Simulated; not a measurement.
# Si, Si63 defect cell: relaxing cell and atoms, single point and relaxing the atoms

Aim: for Si, Si63 defect cell, 4 runs in a chain (relaxing cell and atoms, single point and relaxing the atoms).

Program: an electronic-structure code. Level of theory: DFT PBE, scalar-relativistic, plane waves, PAW. These are calculated values, not measurements.

## Step 1: The structure to begin with

It takes space group Fd-3m (No. 227, cubic). Conventional cell: a = 5.430 Å, b = 5.430 Å, c = 5.430 Å, α = 90.00°, β = 90.00°, γ = 90.00°. Si (site symmetry -43m) is surrounded by 4 Si at 2.35 Å.

As a file:

```
Si
1.0
     0.00000    2.71500    2.71500
     2.71500    0.00000    2.71500
     2.71500    2.71500    0.00000
Si
2
Direct
  0.00000 0.00000 0.00000
  0.25000 0.25000 0.25000
```

## Step 2: Relaxing cell and atoms: Si, no spin

input.yaml

```yaml
crystal:
  lattice:
    - [0.0, 2.715, 2.715]
    - [2.715, 0.0, 2.715]
    - [2.715, 2.715, 0.0]
  atoms:
    - { symbol: Si, position: [0.0, 0.0, 0.0] }
    - { symbol: Si, position: [0.25, 0.25, 0.25] }
scf:
  occupations: { method: gaussian, width: 0.01 }
output:
  forces: true
  stress: true
  eigenvalues: true
  write_density: true
  write_potential: true
  elf: true
  volumetric_format: npy
hamiltonian:
  xc: pbe
kpoints:
  mp_grid: { grid: [10, 10, 10] }
relax:
  f_tol: 0.005
  cell: { stress_tol: 0.02 }
```

Launch:

```console
$ dft run input.yaml --threads 4 --pin off --max-ram 14336MiB --backend cpu --events-out ev --progress --plain --runs-dir out
```

Log:

```text
Warning: RAYON_NUM_THREADS=4 ignored (pool sized by the plan → 4); use --threads N
Engine: dft, x86_64-unknown-linux-gnu
Pseudopotentials: kind: paw
Pseudopotential: Si, paw, valence charge 4, recommended cutoff 420 eV (normal), Si.paw
Functional definition: PBE
  parameter kappa = 0.804
  parameter beta = 0.06672455060314922
  exchange = pbe_x(kappa = kappa, mu = beta*pi^2/3)
  correlation = pbe_c(beta = beta)
Crystal: 2 atoms, lattice volume = 40.026 Å³
Basis set: ecut = 420 eV, 749 PW (Γ), exchange–correlation on 54×54×54 points (8 copies of the dense FFT grid, shifted against one another)
Bands: 8, of which v1, the nominal top of the filled ones, is band 4 counted from 1 (3 counted from 0)
Symmetry: 48 space group operations
Space group: Fd-3m (ITA 227), of the structure as read, at distance tolerance 3.4e-5 Å
k-points: 47 of 1000
Non-local potential: Si, projectors of the file, l = 0: 2, l = 1: 2, l = 2: 2
PAW form: soft (Blöchl's): semilocal exchange-correlation on the pseudo side does not see the compensation charge
PAW one-centre angular grid: Si, 110 points (default); XC on 64 Gauss nodes
Initial density: superposition of atomic densities (neutral atoms: chi_scale 0, normalization atom), corrected by the library's trained network
Initial wavefunctions: pseudopotential atomic-orbital guess
Functional: x = pbe(κ = 0.804, μ = 0.2195149727645171), c = pbe(β = 0.06672455060314922)
SCF iter   1: F=—  HF=-1271.613548 eV  |F-HF|=—  |Δ(HF+E_count)|=         —  Δρ=1.15e-3  dr2=2.87e-4  ethr=1.77e-3  ⟨swp⟩=6.3  Hψ=3407  notcnv=0
preconditioner: auto → none  [insulator: Δε(μ)=0.579 eV  Ē_g=9.480 eV  σ=0.010 eV  W_gap=1.00  n_scr=8 (ndim 8)  ℏωp=16.6 eV  f_vac=0.000  D(μ)=0.00/eV (n_scr^D=0)  ε∞_Penn≈4.1]
SCF iter   2: F=—  HF=-1271.613925 eV  |F-HF|=—  |Δ(HF+E_count)|=   3.77e-4  Δρ=4.80e-4  dr2=4.70e-5  ethr=3.59e-6  ⟨swp⟩=2.3  Hψ=1104  notcnv=0
SCF iter   3: F=—  HF=-1271.613973 eV  |F-HF|=—  |Δ(HF+E_count)|=   4.79e-5  Δρ=9.39e-5  dr2=2.24e-6  ethr=5.87e-7  ⟨swp⟩=2.2  Hψ=570  notcnv=0
SCF iter   4: F=—  HF=-1271.613974 eV  |F-HF|=—  |Δ(HF+E_count)|=   1.30e-6  Δρ=2.17e-5  dr2=1.42e-7  ethr=2.80e-8  ⟨swp⟩=2.0  Hψ=564  notcnv=0
iter 5 did not close the SCF: its close was put off for the readings that it lacked (scf_convergence_deferred on its scf_iter line)
SCF iter   5: F=-1271.613974 eV  HF=-1271.613974 eV  |F-HF|=7.81e-10  |Δ(HF+E_count)|=   2.84e-8  Δρ=2.59e-6  dr2=1.25e-9  ethr=1.78e-9  ⟨swp⟩=2.0  Hψ=564  notcnv=0
SCF iter   6: F=-1271.613974 eV  HF=-1271.613974 eV  |F-HF|=5.91e-12  |Δ(HF+E_count)|=  9.08e-10  Δρ=3.55e-7  dr2=3.21e-11  ethr=1.56e-11  ⟨swp⟩=4.2  Hψ=1719  notcnv=0
SCF 1 converged in 6 iterations: F = -1271.613974 eV  dr2 = 3.21e-11
relax step   1: F+E_penalty+E_count = -1271.61397408 eV  Δ(F+E_penalty+E_count) = +0.000e0 eV  max|allowed force component| = 9.252e-18 eV/Å  Δτ_max = 0.0000 Å  P = +2.062 GPa  Ω = 40.026 Å³  (6 SCF iters, dr2 threshold 1.00e-7 eV, accepted)
Crystal: 2 atoms, lattice volume = 40.695 Å³
Basis set: ecut = 420 eV, 821 PW (Γ), exchange–correlation on 54×54×54 points (8 copies of the dense FFT grid, shifted against one another)
Initial density: handed on by an earlier stage of this run
Initial wavefunctions: those handed on with the density
iter 1 solved again at ethr=6.30e-6 eV; its pass at ethr=3.10e-3 eV (dr2=5.04e-4 eV) is discarded
SCF iter   1: F=—  HF=-1271.619317 eV  |F-HF|=—  |Δ(HF+E_count)|=         —  Δρ=9.50e-4  dr2=5.18e-4  ethr=6.30e-6  ⟨swp⟩=2.8  Hψ=3529  notcnv=0
preconditioner: auto → none  [insulator: Δε(μ)=0.600 eV  Ē_g=9.397 eV  σ=0.010 eV  W_gap=1.00  n_scr=8 (ndim 8)  ℏωp=16.5 eV  f_vac=0.000  D(μ)=0.00/eV (n_scr^D=0)  ε∞_Penn≈4.1]
SCF iter   2: F=—  HF=-1271.619183 eV  |F-HF|=—  |Δ(HF+E_count)|=   1.34e-4  Δρ=3.80e-4  dr2=7.37e-5  ethr=6.30e-6  ⟨swp⟩=1.2  Hψ=406  notcnv=0
SCF iter   3: F=—  HF=-1271.619173 eV  |F-HF|=—  |Δ(HF+E_count)|=   9.61e-6  Δρ=4.23e-5  dr2=5.26e-7  ethr=9.21e-7  ⟨swp⟩=2.1  Hψ=564  notcnv=0
SCF iter   4: F=-1271.619174 eV  HF=-1271.619174 eV  |F-HF|=1.20e-8  |Δ(HF+E_count)|=   5.38e-7  Δρ=3.92e-6  dr2=5.69e-9  ethr=2.50e-9  ⟨swp⟩=9.2  Hψ=2764  notcnv=0
SCF 2 converged in 4 iterations: F = -1271.619174 eV  dr2 = 5.69e-9
relax step   2: F+E_penalty+E_count = -1271.61917396 eV  Δ(F+E_penalty+E_count) = -5.200e-3 eV  max|allowed force component| = 6.592e-17 eV/Å  Δτ_max = 0.0000 Å  P = +0.494 GPa  Ω = 40.695 Å³  energy of the carried Pulay correction = -9.502e-5 eV  (4 SCF iters, dr2 threshold 2.00e-7 eV, accepted)
Crystal: 2 atoms, lattice volume = 40.911 Å³
iter 1 solved again at ethr=6.33e-7 eV; its pass at ethr=3.10e-3 eV (dr2=5.06e-5 eV) is discarded
SCF iter   1: F=—  HF=-1271.619497 eV  |F-HF|=—  |Δ(HF+E_count)|=         —  Δρ=3.01e-4  dr2=5.24e-5  ethr=6.33e-7  ⟨swp⟩=2.6  Hψ=3488  notcnv=0
preconditioner: auto → none  [insulator: Δε(μ)=0.614 eV  Ē_g=9.374 eV  σ=0.010 eV  W_gap=1.00  n_scr=8 (ndim 8)  ℏωp=16.4 eV  f_vac=0.000  D(μ)=0.00/eV (n_scr^D=0)  ε∞_Penn≈4.1]
SCF iter   2: F=—  HF=-1271.619488 eV  |F-HF|=—  |Δ(HF+E_count)|=   9.10e-6  Δρ=1.20e-4  dr2=7.44e-6  ethr=6.33e-7  ⟨swp⟩=1.4  Hψ=422  notcnv=0
SCF iter   3: F=-1271.619487 eV  HF=-1271.619487 eV  |F-HF|=5.09e-8  |Δ(HF+E_count)|=   1.16e-6  Δρ=1.36e-5  dr2=5.57e-8  ethr=2.50e-9  ⟨swp⟩=6.6  Hψ=2200  notcnv=0
SCF 3 converged in 3 iterations: F = -1271.619487 eV  dr2 = 5.57e-8
relax step   3: F+E_penalty+E_count = -1271.61948678 eV  Δ(F+E_penalty+E_count) = -3.128e-4 eV  max|allowed force component| = 1.156e-16 eV/Å  Δτ_max = 0.0000 Å  P = +0.017 GPa  Ω = 40.911 Å³  energy of the carried Pulay correction = -1.253e-4 eV  (3 SCF iters, dr2 threshold 2.00e-7 eV, accepted)
Initial wavefunctions: pseudopotential atomic-orbital guess (no wavefunctions were taken with the density)
iter 1 solved again at ethr=9.05e-8 eV; its pass at ethr=3.10e-3 eV (dr2=7.24e-6 eV) is discarded
SCF iter   1: F=—  HF=-1271.619619 eV  |F-HF|=—  |Δ(HF+E_count)|=         —  Δρ=1.95e-5  dr2=6.38e-8  ethr=9.05e-8  ⟨swp⟩=3.0  Hψ=4645  notcnv=0
preconditioner: auto → none  [insulator: Δε(μ)=0.616 eV  Ē_g=9.375 eV  σ=0.010 eV  W_gap=1.00  n_scr=8 (ndim 8)  ℏωp=16.4 eV  f_vac=0.000  D(μ)=0.00/eV (n_scr^D=0)  ε∞_Penn≈4.1]
SCF iter   2: F=—  HF=-1271.619622 eV  |F-HF|=—  |Δ(HF+E_count)|=   3.46e-6  Δρ=1.01e-5  dr2=1.77e-8  ethr=7.98e-10  ⟨swp⟩=2.5  Hψ=571  notcnv=0
SCF iter   3: F=—  HF=-1271.619622 eV  |F-HF|=—  |Δ(HF+E_count)|=   7.26e-8  Δρ=4.31e-7  dr2=9.54e-11  ethr=2.21e-10  ⟨swp⟩=2.1  Hψ=559  notcnv=0
SCF iter   4: F=-1271.619622 eV  HF=-1271.619622 eV  |F-HF|=3.64e-12  |Δ(HF+E_count)|=  8.50e-11  Δρ=8.77e-8  dr2=1.52e-12  ethr=1.00e-12  ⟨swp⟩=4.0  Hψ=1645  notcnv=0
SCF 4 converged in 4 iterations: F = -1271.619622 eV  dr2 = 1.52e-12
relax step   4: F+E_penalty+E_count = -1271.61962250 eV  Δ(F+E_penalty+E_count) = -1.357e-4 eV  max|allowed force component| = 1.076e-16 eV/Å  Δτ_max = 0.0000 Å  P = +0.023 GPa  Ω = 40.911 Å³  stress off target by 2.35e-2 GPa  SCF on the basis re-selected at this cell (its energy is not comparable with the rows above)  (4 SCF iters)
basis re-selected at this cell: Δ(F+E_penalty+E_count) = -1.357e-4 eV, ΔP = +0.006 GPa vs the last step (what re-selecting the basis moved, of the pressure what is left beyond the Pulay correction that the steps carried, after the strain that the cell walked since its last selection, with what the two solves' SCF thresholds leave and, on support functions, any second-order correction that the steps lacked; it is no measure of the basis error at this ecutwfc). This SCF's stress stands 2.35e-2 GPa from its target on what of the cell is left free (relax.cell.stress_tol is 2.00e-2 GPa) and its largest allowed force component is 1.08e-16 eV/Å (relax.f_tol is 5.00e-3 eV/Å): not within both, so this SCF does not close the relaxation
Crystal: 2 atoms, lattice volume = 40.922 Å³
iter 1 solved again at ethr=1.56e-9 eV; its pass at ethr=3.10e-3 eV (dr2=1.25e-7 eV) is discarded
SCF iter   1: F=—  HF=-1271.619618 eV  |F-HF|=—  |Δ(HF+E_count)|=         —  Δρ=1.51e-5  dr2=1.30e-7  ethr=1.56e-9  ⟨swp⟩=2.2  Hψ=3434  notcnv=0
preconditioner: auto → none  [insulator: Δε(μ)=0.617 eV  Ē_g=9.374 eV  σ=0.010 eV  W_gap=1.00  n_scr=8 (ndim 8)  ℏωp=16.4 eV  f_vac=0.000  D(μ)=0.00/eV (n_scr^D=0)  ε∞_Penn≈4.1]
SCF iter   2: F=—  HF=-1271.619622 eV  |F-HF|=—  |Δ(HF+E_count)|=   4.10e-6  Δρ=5.64e-6  dr2=1.65e-8  ethr=1.56e-9  ⟨swp⟩=2.0  Hψ=550  notcnv=0
SCF iter   3: F=-1271.619622 eV  HF=-1271.619622 eV  |F-HF|=1.29e-10  |Δ(HF+E_count)|=   2.67e-9  Δρ=7.46e-7  dr2=1.85e-10  ethr=1.72e-11  ⟨swp⟩=5.0  Hψ=1827  notcnv=0
SCF 5 converged in 3 iterations: F = -1271.619622 eV  dr2 = 1.85e-10
relax step   5: F+E_penalty+E_count = -1271.61962183 eV  Δ(F+E_penalty+E_count) = +6.661e-7 eV  max|allowed force component| = 6.939e-17 eV/Å  Δτ_max = 0.0000 Å  P = +0.000 GPa  Ω = 40.922 Å³  energy of the carried Pulay correction = -1.456e-6 eV  (3 SCF iters, dr2 threshold 1.38e-9 eV, accepted)
iter 1 solved again at ethr=9.00e-8 eV; its pass at ethr=3.10e-3 eV (dr2=7.20e-6 eV) is discarded
SCF iter   1: F=—  HF=-1271.619621 eV  |F-HF|=—  |Δ(HF+E_count)|=         —  Δρ=1.22e-6  dr2=3.95e-10  ethr=9.00e-8  ⟨swp⟩=3.0  Hψ=4649  notcnv=0
eigensolver tolerance schedule: the retry pair's looser diagonalisation over-reported the residual by 18223.80 of it (diagonalisation noise at 1.12 of the residual, at the tolerance the schedule requests for it); recorded, not acted on — ethr = c·dr2/N_el stays at c = 1.0e-1
SCF iter   2: F=—  HF=-1271.619625 eV  |F-HF|=—  |Δ(HF+E_count)|=   3.71e-6  Δρ=5.77e-7  dr2=6.78e-11  ethr=4.94e-12  ⟨swp⟩=3.4  Hψ=738  notcnv=0
SCF iter   3: F=—  HF=-1271.619625 eV  |F-HF|=—  |Δ(HF+E_count)|=  7.30e-11  Δρ=2.82e-7  dr2=1.58e-11  ethr=1.00e-12  ⟨swp⟩=1.9  Hψ=487  notcnv=0
SCF iter   4: F=-1271.619625 eV  HF=-1271.619625 eV  |F-HF|=1.82e-12  |Δ(HF+E_count)|=  3.23e-11  Δρ=2.50e-8  dr2=2.45e-13  ethr=1.00e-12  ⟨swp⟩=4.0  Hψ=1543  notcnv=0
SCF 6 converged in 4 iterations: F = -1271.619625 eV  dr2 = 2.45e-13
relax step   6: F+E_penalty+E_count = -1271.61962519 eV  Δ(F+E_penalty+E_count) = -3.357e-6 eV  max|allowed force component| = 6.592e-17 eV/Å  Δτ_max = 0.0000 Å  P = +0.000 GPa  Ω = 40.922 Å³  stress off target by 3.24e-4 GPa  SCF on the basis re-selected at this cell (its energy is not comparable with the rows above)  (4 SCF iters)
basis re-selected at this cell: Δ(F+E_penalty+E_count) = -3.357e-6 eV, ΔP = +0.000 GPa vs the last step (what re-selecting the basis moved, of the pressure what is left beyond the Pulay correction that the steps carried, after the strain that the cell walked since its last selection, with what the two solves' SCF thresholds leave and, on support functions, any second-order correction that the steps lacked; it is no measure of the basis error at this ecutwfc). This SCF's stress stands 3.24e-4 GPa from its target on what of the cell is left free (relax.cell.stress_tol is 2.00e-2 GPa) and its largest allowed force component is 6.59e-17 eV/Å (relax.f_tol is 5.00e-3 eV/Å): within both
SCF converged after 4 iterations
Free energy (F): -1271.619625 eV
Harris-Foulkes:  -1271.619625 eV  (|F-HF|=1.82e-12)
Internal energy: -1271.619625 eV  (E = F + TS)
E sigma→0 (E₀):  -1271.619625 eV
Fermi energy:    6.311444 eV
--- Per-component energies (eV) ---
  E_band       = 8.014911
  E_kinetic    = 80.137634
  E_local      = -56.152117  (includes V_loc(G=0)·N_el)
  E_nonlocal   = 51.748419
  E_hartree    = 15.178045
  E_xc         = -110.121222
  E_vxc        = -93.152036  (∫ρ·V_xc dr)
  E_paw        = -1025.529503  (= ΣΔE_a)
  E_vpaw       = -4.923095  (= ΣTr[D̂ρ^β])
  E_aug_tail   = 0.000013  (compensation charges beyond the density's cutoff)
  E_ewald      = -226.880895
  E_smearing   = -0.000000  (= −TS)
  E_closure    = 0.000000  (closes the sum)
  Σ components = -1271.619625   (vs F -1271.619625, Δ=0.00e0)
--- Forces (eV/Å), atoms counted from 1 ---
  atom   1  Si    -0.00000000    -0.00000000    -0.00000000
  atom   2  Si     0.00000000     0.00000000     0.00000000
  max |Σ_I F_I| component: 4.63e-17 eV/Å
--- Stress (GPa, compression-positive) ---
        0.000324       0.000000       0.000000
        0.000000       0.000324      -0.000000
       -0.000000      -0.000000       0.000324
  P = ⅓ Tr σ = 0.0003 GPa (0.003 kbar)
--- Band table (eV; the first three rows and the last of 47) ---
  k-point 0: bands = ["-5.8100", "6.0031", "6.0031", "6.0031", "8.5549", "8.5549", "8.5549", "9.1187"]
  k-point 1: bands = ["-5.6815", "4.8595", "5.8091", "5.8091", "8.5184", "8.8407", "8.8407", "10.0931"]
  k-point 2: bands = ["-5.3023", "3.0197", "5.4350", "5.4350", "8.1476", "9.3426", "9.3426", "11.8687"]
  k-point 46: bands = ["-1.6061", "-1.6061", "2.3184", "2.3184", "9.4262", "9.4262", "11.8581", "11.8581"]
--- Relaxed structure (4 steps of the walk, 4 accepted, 2 SCFs on fresh bases) ---
  F+E_penalty+E_count = -1271.61962519 eV   max|allowed force component| = 6.592e-17 eV/Å   (the final SCF, on the basis selected at the relaxed cell)
  cell:  # Å, volume = 40.9217 Å³
    - [3.996682438302478e-34, 2.735108468185548, 2.735108468185548]
    - [2.735108468185548, 5.732293537007539e-34, 2.735108468185548]
    - [2.735108468185548, 2.735108468185548, 8.45513296708612e-34]
  atoms:
    - { symbol: Si, position: [4.5074327274256197e-35, -1.551739135671115e-35, 1.551739135671115e-35] }
    - { symbol: Si, position: [0.24999999999999997, 0.24999999999999997, 0.24999999999999997] }
```

Wall time 1.4 s (4 threads of Intel Xeon 6975P-C (Granite Rapids), shared host); peak memory 0.37 GiB.

Relaxation path:

```
step  E - E(step 1) (eV/cell)  largest force component (eV/Å)  pressure (GPa)  volume (Å³)
   1                   0.0000                          0.0000            2.06        40.03
   2                  -0.0052                          0.0000            0.49        40.70
   3                  -0.0055                          0.0000            0.02        40.91
   4                  -0.0056                          0.0000            0.02        40.91
   5                  -0.0056                          0.0000            0.00        40.92
   6                  -0.0057                          0.0000            0.00        40.92
```

Step 1 is the start. Steps 4, 6 each repeat the geometry before them on a plane-wave basis chosen anew, so the energy can jump there without any move.

Lengths and angles in the start's conventional setting:

|  | before | after | change |
| --- | --- | --- | --- |
| a (Å) | 5.430 | 5.470 | +0.7 % |
| b (Å) | 5.430 | 5.470 | +0.7 % |
| c (Å) | 5.430 | 5.470 | +0.7 % |
| volume (Å³/atom) | 20.01 | 20.46 | +2.2 % |
| shortest distance (Å) | 2.351 | 2.369 | +0.7 % |
| space group (0.01 Å) | Fd-3m | Fd-3m | same |

The run keeps the 48 symmetry operations of the start, so it could not have lowered the symmetry.

The maps below are laid out on this run's own conventional cell (a, b, c = 5.470, 5.470, 5.470 Å).

Density in a lattice plane of the grid's cell (edges 5.47 and 5.47 Å, at 0.000 of the third edge), which holds Si.

Ten even steps from ' ' (0.02 e/Å³) to '@' (0.39 e/Å³):
```
::==##@@%%**--::..              ..::--**%%@@##==
##%%@@@@%%++--::..              ..::--++%%@@@@%%
@@@@@@%%##++--::::....      ....::::--++##%%@@@@
********++==----::::::::..::::::::----==++******
------------------------------------------------
..::::::::----==++**************++==----::::::::
    ....::::--++##%%@@@@@@@@@@%%##++--::::....  
        ..::--++%%@@@@%%##%%@@@@%%++--::..      
        ..::--**%%@@##==::==##@@%%**--::..      
        ..::--**%%%%++::  ::++%%%%**--::..      
        ..::--**%%@@##==::==##@@%%**--::..      
        ..::--++%%@@@@%%##%%@@@@%%++--::..      
    ....::::--++##%%@@@@@@@@@@%%##++--::::....  
..::::::::----==++**************++==----::::::::
------------------------------------------------
********++==----::::::::..::::::::----==++******
@@@@@@%%##++--::::....      ....::::--++##%%@@@@
##%%@@@@%%++--::..              ..::--++%%@@@@%%
::==##@@%%**--::..              ..::--**%%@@##==
  ::++%%%%**--::..              ..::--**%%%%++::
```
Columns run along the first of these edges and rows up along the second, over one cell in 24 and 20 even steps from the bottom left corner. Atoms in the plane (fractional): Si at (0.00, 0.00), Si at (0.50, 0.50).

ELF in the same plane.

Ten even steps from '0' (0.01) to '9' (0.79):
```
335788631000000013688753
457998642100000124689975
789998643211111234689998
788987654433333445678988
566666566666566666566666
333445678988788987654433
111234689998789998643211
000124689975457998642100
000013688753335788631000
000013578634643687531000
000013688753335788631000
000124689975457998642100
111234689998789998643211
333445678988788987654433
566666566666566666566666
788987654433333445678988
789998643211111234689998
457998642100000124689975
335788631000000013688753
643687531000000013578634
```
Columns run along the first of these edges and rows up along the second, over one cell in 24 and 20 even steps from the bottom left corner. Atoms in the plane (fractional): Si at (0.00, 0.00), Si at (0.50, 0.50).

Both are smooth fields of the valence electrons: close to the nuclei they are not physical.

The highest ELF values outside the cores: 0.95 on the Si–Si line, 1.0 Å from Si.

(Part 1 of 4 ends here.)
